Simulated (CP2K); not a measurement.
**A workflow on doublet BBr2Cl+**

Aim: energy and forces (doublet BBr2Cl+, UHF/DZVP-MOLOPT-PBE0-GTH), then energy and gradient (singlet BBr2Cl, HF/DZVP-MOLOPT-PBE0-GTH), then energy and forces (doublet BBr2Cl+, UHF/DZVP-MOLOPT-PBE0-GTH), then energy and gradient (singlet BBr2Cl, HF/DZVP-MOLOPT-PBE0-GTH), then energy and gradient (doublet BBr2Cl+, UHF/DZVP-MOLOPT-PBE0-GTH), then energy and forces (singlet BBr2Cl, HF/DZVP-MOLOPT-PBE0-GTH), then energy and gradient (doublet BBr2Cl+, UHF/DZVP-MOLOPT-PBE0-GTH) of BBr2Cl. The setting varied is the admm basis. 

The calculation is run with CP2K 2026.2.

## 1. Starting point

BBr2Cl+ has 4 atoms, charge +1, and is taken as a doublet. As SMILES of the parent species, `ClB(Br)Br`. The shape is that of a GFN2-xTB optimisation. That shape belongs to the parent species and isn't relaxed for this state.

Bond lengths: Cl1–B2 1.723 Å, B2–Br3 1.879 Å, B2–Br4 1.879 Å. Angles: Cl1–B2–Br3 120.9°, Cl1–B2–Br4 120.9°, Br3–B2–Br4 118.2°.

## 2. Energy and forces at UHF/DZVP-MOLOPT-PBE0-GTH (core potential, admm exchange PBEX, admm type ADMM2) (run 1)

molecule.xyz reads:

```xyz
4

Cl    -0.200560    -1.646540     0.631150
B     -0.014330    -0.043980     0.026350
Br     1.264040     1.121500     0.759730
Br    -1.049150     0.569030    -1.417240
```

calc.inp reads:

```
&GLOBAL
  PROJECT calc
  RUN_TYPE ENERGY_FORCE
  PRINT_LEVEL MEDIUM
&END GLOBAL

&FORCE_EVAL
  METHOD Quickstep
  &DFT
    BASIS_SET_FILE_NAME BASIS_MOLOPT_UZH
    BASIS_SET_FILE_NAME BASIS_ADMM_UZH
    POTENTIAL_FILE_NAME POTENTIAL_UZH
    CHARGE 1
    MULTIPLICITY 2
    SPIN_POLARIZED T
    &QS
      METHOD GPW
      EPS_DEFAULT 1.0E-10
    &END QS
    &MGRID
      CUTOFF 400
      REL_CUTOFF 50
      NGRIDS 4
    &END MGRID
    # no periodic images
    &POISSON
      PERIODIC NONE
      POISSON_SOLVER WAVELET
    &END POISSON
    &SCF
      SCF_GUESS ATOMIC
      EPS_SCF 1.0E-06
      MAX_SCF 40
      &OT ON
        MINIMIZER CG
        PRECONDITIONER FULL_ALL
      &END OT
      &OUTER_SCF
        EPS_SCF 1.0E-06
        MAX_SCF 5
      &END OUTER_SCF
    &END SCF
    # exchange and correlation
    &XC
      &XC_FUNCTIONAL NONE
      &END XC_FUNCTIONAL
      &HF
        FRACTION 1
        &SCREENING
          EPS_SCHWARZ 1.0E-09
          SCREEN_ON_INITIAL_P F
        &END SCREENING
        &INTERACTION_POTENTIAL
          POTENTIAL_TYPE COULOMB
        &END INTERACTION_POTENTIAL
        &MEMORY
          MAX_MEMORY 1750
        &END MEMORY
      &END HF
    &END XC
    &AUXILIARY_DENSITY_MATRIX_METHOD
      ADMM_TYPE ADMM2
      EXCH_CORRECTION_FUNC PBEX
    &END AUXILIARY_DENSITY_MATRIX_METHOD
    # extra output
    &PRINT
      &MOMENTS
        PERIODIC F
        REFERENCE COM
        MAX_MOMENT 1
      &END MOMENTS
      &MO_CUBES
        NLUMO 5
        NHOMO -1
        WRITE_CUBE F
      &END MO_CUBES
      &HIRSHFELD OFF
      &END HIRSHFELD
    &END PRINT
  &END DFT
  &SUBSYS
    # box in angstrom
    &CELL
      ABC [angstrom] 9.8 9.8 9.8
      PERIODIC NONE
    &END CELL
    &TOPOLOGY
      COORD_FILE_NAME molecule.xyz
      COORD_FILE_FORMAT XYZ
      &CENTER_COORDINATES
      &END CENTER_COORDINATES
    &END TOPOLOGY
    &KIND Cl
      BASIS_SET ORB DZVP-MOLOPT-PBE0-GTH-q7
      BASIS_SET AUX_FIT admm-dz-q7
      POTENTIAL GTH-PBE0-q7
    &END KIND
    &KIND B
      BASIS_SET ORB DZVP-MOLOPT-PBE0-GTH-q3
      BASIS_SET AUX_FIT admm-dz-q3
      POTENTIAL GTH-PBE0-q3
    &END KIND
    &KIND Br
      BASIS_SET ORB DZVP-MOLOPT-PBE0-GTH-q7
      BASIS_SET AUX_FIT admm-dz-q7
      POTENTIAL GTH-PBE0-q7
    &END KIND
  &END SUBSYS
  &PRINT
    &FORCES ON
    &END FORCES
  &END PRINT
&END FORCE_EVAL
```

Command:

```
OMP_NUM_THREADS=2 cp2k.psmp -i calc.inp -o calc.out
```

What it wrote:

```text
CP2K| version string:                                       CP2K version 2026.2
[...]
 GLOBAL| Method name                                                        CP2K
[...]
 GLOBAL| Run type                                                   ENERGY_FORCE
[...]
 DFT| Spin unrestricted (spin-polarized) Kohn-Sham calculation               UKS
 DFT| Multiplicity                                                             2
[...]
 DFT| Charge                                                                   1
[...]
 QS| Method:                                                                 GPW
[...]
 QS| Density cutoff [a.u.]:                                                200.0
[...]
 QS| Relative density cutoff [a.u.]:                                        25.0
[...]
                             - Atoms:                                          4
[...]
                             - Spherical basis functions:                     52
[...]
 Number of electrons:                                                         12
[...]
     1 OT CG       0.15E+00    6.1     0.06395309       -42.5453420761 -4.25E+01
[...]
  *** SCF run converged in    35 steps ***
[...]
  Overlap energy of the core charge distribution:               0.00000033421463
  Self energy of the core charge distribution:                -96.32667200668995
  Core Hamiltonian energy:                                     21.72027362421209
  Hartree energy:                                              39.02992641943685
  Exchange-correlation energy:                                 -0.05935135504187
  Hartree-Fock Exchange energy:                                -7.95277433283338
  Total energy:                                               -43.58859731670162
[...]
 HOMO - LUMO gap [eV] :    7.519776
 ENERGY| Total FORCE_EVAL ( QS ) energy [hartree]            -43.588597316780394
[...]
```

Wall time 4.1 min (2 threads of Intel Xeon Platinum 8259CL at 2.50GHz (Skylake/Cascade Lake), shared host); peak memory 1.3 GiB.

## 3. Singlet neutral BBr2Cl: energy and gradient at HF/DZVP-MOLOPT-PBE0-GTH (core potential, admm exchange PBEX, admm type ADMM2) (run 2)

molecule.xyz is that of step 2.

mol.inp reads:

```
&GLOBAL
   PROJECT mol
   RUN_TYPE ENERGY_FORCE
   PRINT_LEVEL MEDIUM
&END
&FORCE_EVAL
   METHOD Quickstep
   &DFT
      BASIS_SET_FILE_NAME BASIS_MOLOPT_UZH
      BASIS_SET_FILE_NAME BASIS_ADMM_UZH
      POTENTIAL_FILE_NAME POTENTIAL_UZH
      &QS
         METHOD GPW
         EPS_DEFAULT 1.0E-10
      &END
      &MGRID
         CUTOFF 400
         REL_CUTOFF 50
         NGRIDS 4
      &END
      &POISSON
         PERIODIC NONE
         POISSON_SOLVER WAVELET
      &END
      &SCF
         SCF_GUESS ATOMIC
         EPS_SCF 1.0E-06
         MAX_SCF 150
         ADDED_MOS 3
         &DIAGONALIZATION
            ALGORITHM STANDARD
         &END
         &MIXING
            METHOD DIRECT_P_MIXING
            ALPHA 0.4
         &END
      &END
      &XC
         &XC_FUNCTIONAL NONE
         &END
         &HF
            FRACTION 1
            &SCREENING
               EPS_SCHWARZ 1.0E-09
            &END
            &MEMORY
               MAX_MEMORY 1750
            &END
         &END
      &END
      &AUXILIARY_DENSITY_MATRIX_METHOD
         ADMM_TYPE ADMM2
         EXCH_CORRECTION_FUNC PBEX
      &END
      &PRINT
         &MOMENTS
            PERIODIC F
            REFERENCE COM
            MAX_MOMENT 1
         &END
         &MO ON
            ENERGIES T
            OCCUPATION_NUMBERS T
            NDIGITS 6
            &EACH
               QS_SCF 0
            &END
            ADD_LAST NUMERIC
         &END
         &HIRSHFELD OFF
         &END
      &END
   &END
   &SUBSYS
      &CELL
         ABC 9.8 9.8 9.8
         PERIODIC NONE
      &END
      &TOPOLOGY
         COORD_FILE_NAME molecule.xyz
         COORD_FILE_FORMAT XYZ
         &CENTER_COORDINATES
         &END
      &END
      &KIND Cl
         BASIS_SET ORB DZVP-MOLOPT-PBE0-GTH-q7
         BASIS_SET AUX_FIT admm-dzp-q7
         POTENTIAL GTH-PBE0-q7
      &END
      &KIND B
         BASIS_SET ORB DZVP-MOLOPT-PBE0-GTH-q3
         BASIS_SET AUX_FIT admm-dzp-q3
         POTENTIAL GTH-PBE0-q3
      &END
      &KIND Br
         BASIS_SET ORB DZVP-MOLOPT-PBE0-GTH-q7
         BASIS_SET AUX_FIT admm-dzp-q7
         POTENTIAL GTH-PBE0-q7
      &END
   &END
   &PRINT
      &FORCES ON
      &END
   &END
&END
```

Command:

```
OMP_NUM_THREADS=2 cp2k.psmp mol.inp > mol.out
```

What it wrote:

```text
CP2K| version string:                                       CP2K version 2026.2
[...]
 GLOBAL| Method name                                                        CP2K
[...]
 GLOBAL| Run type                                                   ENERGY_FORCE
[...]
 DFT| Spin restricted Kohn-Sham (RKS) calculation                            RKS
 DFT| Multiplicity                                                             1
[...]
 DFT| Charge                                                                   0
[...]
 QS| Method:                                                                 GPW
[...]
 QS| Density cutoff [a.u.]:                                                200.0
[...]
 QS| Relative density cutoff [a.u.]:                                        25.0
[...]
                             - Atoms:                                          4
[...]
                             - Spherical basis functions:                     52
[...]
 Number of electrons:                                                         24
[...]
     1 P_Mix/Diag. 0.40E+00    4.0     0.66370107       -43.1559115958 -4.32E+01
[...]
  *** SCF run converged in    17 steps ***
[...]
  Overlap energy of the core charge distribution:               0.00000033421463
  Self energy of the core charge distribution:                -96.32667200668995
  Core Hamiltonian energy:                                     22.14988660066351
  Hartree energy:                                              38.53212753168631
  Exchange-correlation energy:                                 -0.03554731297007
  Hartree-Fock Exchange energy:                                -8.32332134444279
  Total energy:                                               -44.00352619753835
[...]
 ENERGY| Total FORCE_EVAL ( QS ) energy [hartree]            -44.003526197538747
[...]
```

Wall time 49 s (2 threads of Intel Xeon Platinum 8259CL at 2.50GHz (Skylake/Cascade Lake), shared host); peak memory 1.1 GiB.

Runs 3 to 6 aren't shown in full; the table further down has their settings and results.

## 4. Energy and forces at UHF/DZVP-MOLOPT-PBE0-GTH (core potential, admm exchange PBEX, admm type ADMM2) (run 7)

molecule.xyz is that of step 3.

run.inp reads:

```
&FORCE_EVAL
 METHOD Quickstep
 &DFT
  BASIS_SET_FILE_NAME BASIS_MOLOPT_UZH
  BASIS_SET_FILE_NAME BASIS_ADMM_UZH
  POTENTIAL_FILE_NAME POTENTIAL_UZH
  CHARGE 1
  MULTIPLICITY 2
  SPIN_POLARIZED T
  ! Quickstep
  &QS
   METHOD GPW
   EPS_DEFAULT 1.0E-10
  &END
  &MGRID
   CUTOFF 400
   REL_CUTOFF 50
   NGRIDS 4
  &END
  ! isolated system
  &POISSON
   PERIODIC NONE
   POISSON_SOLVER WAVELET
  &END
  &SCF
   SCF_GUESS ATOMIC
   EPS_SCF 1.0E-06
   MAX_SCF 40
   &OT
    MINIMIZER CG
    PRECONDITIONER FULL_ALL
   &END
   &OUTER_SCF
    EPS_SCF 1.0E-06
    MAX_SCF 5
   &END
  &END
  &XC
   &XC_FUNCTIONAL NONE
   &END
   &HF
    FRACTION 1
    &SCREENING
     EPS_SCHWARZ 1.0E-09
    &END
    &MEMORY
     MAX_MEMORY 1750
    &END
   &END
  &END
  &AUXILIARY_DENSITY_MATRIX_METHOD
   ADMM_TYPE ADMM2
   EXCH_CORRECTION_FUNC PBEX
  &END
  ! extra output
  &PRINT
   &MOMENTS
    PERIODIC F
    REFERENCE COM
    MAX_MOMENT 1
   &END
   &MO_CUBES
    NLUMO 5
    NHOMO -1
    WRITE_CUBE F
   &END
   &HIRSHFELD OFF
   &END
  &END
 &END
 &SUBSYS
  ! box in angstrom
  &CELL
   ABC 9.8 9.8 9.8
   PERIODIC NONE
  &END
  &TOPOLOGY
   COORD_FILE_NAME molecule.xyz
   COORD_FILE_FORMAT XYZ
   &CENTER_COORDINATES
   &END
  &END
  &KIND Cl
   BASIS_SET ORB DZVP-MOLOPT-PBE0-GTH-q7
   BASIS_SET AUX_FIT admm-tz2p-q7
   POTENTIAL GTH-PBE0-q7
  &END
  &KIND B
   BASIS_SET ORB DZVP-MOLOPT-PBE0-GTH-q3
   BASIS_SET AUX_FIT admm-tz2p-q3
   POTENTIAL GTH-PBE0-q3
  &END
  &KIND Br
   BASIS_SET ORB DZVP-MOLOPT-PBE0-GTH-q7
   BASIS_SET AUX_FIT admm-tz2p-q7
   POTENTIAL GTH-PBE0-q7
  &END
 &END
 &PRINT
  &FORCES ON
  &END
 &END
&END

&GLOBAL
 PROJECT run
 RUN_TYPE ENERGY_FORCE
 PRINT_LEVEL MEDIUM
&END
```

Command:

```
OMP_NUM_THREADS=2 cp2k.psmp -i run.inp -o run.out
```

What it wrote:

```text
CP2K| version string:                                       CP2K version 2026.2
[...]
 GLOBAL| Method name                                                        CP2K
[...]
 GLOBAL| Run type                                                   ENERGY_FORCE
[...]
 DFT| Spin unrestricted (spin-polarized) Kohn-Sham calculation               UKS
 DFT| Multiplicity                                                             2
[...]
 DFT| Charge                                                                   1
[...]
 QS| Method:                                                                 GPW
[...]
 QS| Density cutoff [a.u.]:                                                200.0
[...]
 QS| Relative density cutoff [a.u.]:                                        25.0
[...]
                             - Atoms:                                          4
[...]
                             - Spherical basis functions:                     52
[...]
 Number of electrons:                                                         12
[...]
     1 OT CG       0.15E+00    8.9     0.06279124       -42.5633425878 -4.26E+01
[...]
  *** SCF run converged in    33 steps ***
[...]
  Overlap energy of the core charge distribution:               0.00000033421463
  Self energy of the core charge distribution:                -96.32667200668995
  Core Hamiltonian energy:                                     21.82524607641803
  Hartree energy:                                              38.95492072401316
  Exchange-correlation energy:                                 -0.01769420777054
  Hartree-Fock Exchange energy:                                -8.09288772315061
  Total energy:                                               -43.65708680296527
[...]
 HOMO - LUMO gap [eV] :    7.644221
 ENERGY| Total FORCE_EVAL ( QS ) energy [hartree]            -43.657086803053701
[...]
```

Run time: 4.5 min. Hardware: 2 threads of Intel Xeon Platinum 8259CL at 2.50GHz (Skylake/Cascade Lake), shared host; peak memory 1.4 GiB.

## 5. All runs side by side

```
run                                                                           level  admm basis  iteration cap  partner  energy (Eh)  HOMO energy (eV)  LUMO energy (eV)   ⟨S²⟩  wall time
  1  UHF/DZVP-MOLOPT-PBE0-GTH (core potential, admm exchange PBEX, admm type ADMM2)     admm-dz             40   cation   -43.588597            -16.94             -9.42  0.756    4.1 min
  2   HF/DZVP-MOLOPT-PBE0-GTH (core potential, admm exchange PBEX, admm type ADMM2)    admm-dzp            150     base   -44.003526            -11.33              1.61      –       49 s
  3  UHF/DZVP-MOLOPT-PBE0-GTH (core potential, admm exchange PBEX, admm type ADMM2)    admm-dzp             40   cation   -43.620184            -16.83             -9.28  0.758    3.8 min
  4   HF/DZVP-MOLOPT-PBE0-GTH (core potential, admm exchange PBEX, admm type ADMM2)    admm-tzp            150     base   -44.033630            -11.34              1.76      –       51 s
  5  UHF/DZVP-MOLOPT-PBE0-GTH (core potential, admm exchange PBEX, admm type ADMM2)    admm-tzp             40   cation   -43.650737            -16.82             -9.25  0.758    3.8 min
  6   HF/DZVP-MOLOPT-PBE0-GTH (core potential, admm exchange PBEX, admm type ADMM2)   admm-tz2p            150     base   -44.037989            -11.33              1.81      –       62 s
  7  UHF/DZVP-MOLOPT-PBE0-GTH (core potential, admm exchange PBEX, admm type ADMM2)   admm-tz2p             40   cation   -43.657087            -16.81             -9.16  0.760    4.5 min
```

## 6. What came out

| quantity | value |
| --- | --- |
| run 7, UHF/DZVP-MOLOPT-PBE0-GTH: total energy | -43.65709 Eh |
| run 7, UHF/DZVP-MOLOPT-PBE0-GTH: HOMO energy (highest over α and β) | -16.81 eV |
| run 7, UHF/DZVP-MOLOPT-PBE0-GTH: LUMO energy (lowest over α and β) | -9.16 eV |
| run 7, UHF/DZVP-MOLOPT-PBE0-GTH: ⟨S²⟩ | 0.760 |
| run 7, UHF/DZVP-MOLOPT-PBE0-GTH: largest force on an atom | 3.654 eV/Å |
| vertical ionisation energy (to the doublet cation) (run 2, admm basis admm-dzp) | 10.431 eV |
| vertical ionisation energy (to the doublet cation) (run 4, admm basis admm-tzp) | 10.419 eV |
| vertical ionisation energy (to the doublet cation) (run 6, admm basis admm-tz2p) | 10.365 eV |

The vertical ionisation energy comes to 10.43 eV (241 kcal/mol). −ε(HOMO) before ionisation, 11.33 eV, is 0.90 eV above this ionisation energy. Removing an electron at fixed nuclei costs 10.42 eV (1005 kJ/mol). The negative HOMO energy of the first species, 11.34 eV, lies 0.92 eV above that difference. Removing an electron at fixed nuclei costs 10.36 eV (1000 kJ/mol). −ε(HOMO) before ionisation, 11.33 eV, is 0.97 eV above this ionisation energy. All runs together took 19 min, the longest 4.5 min.
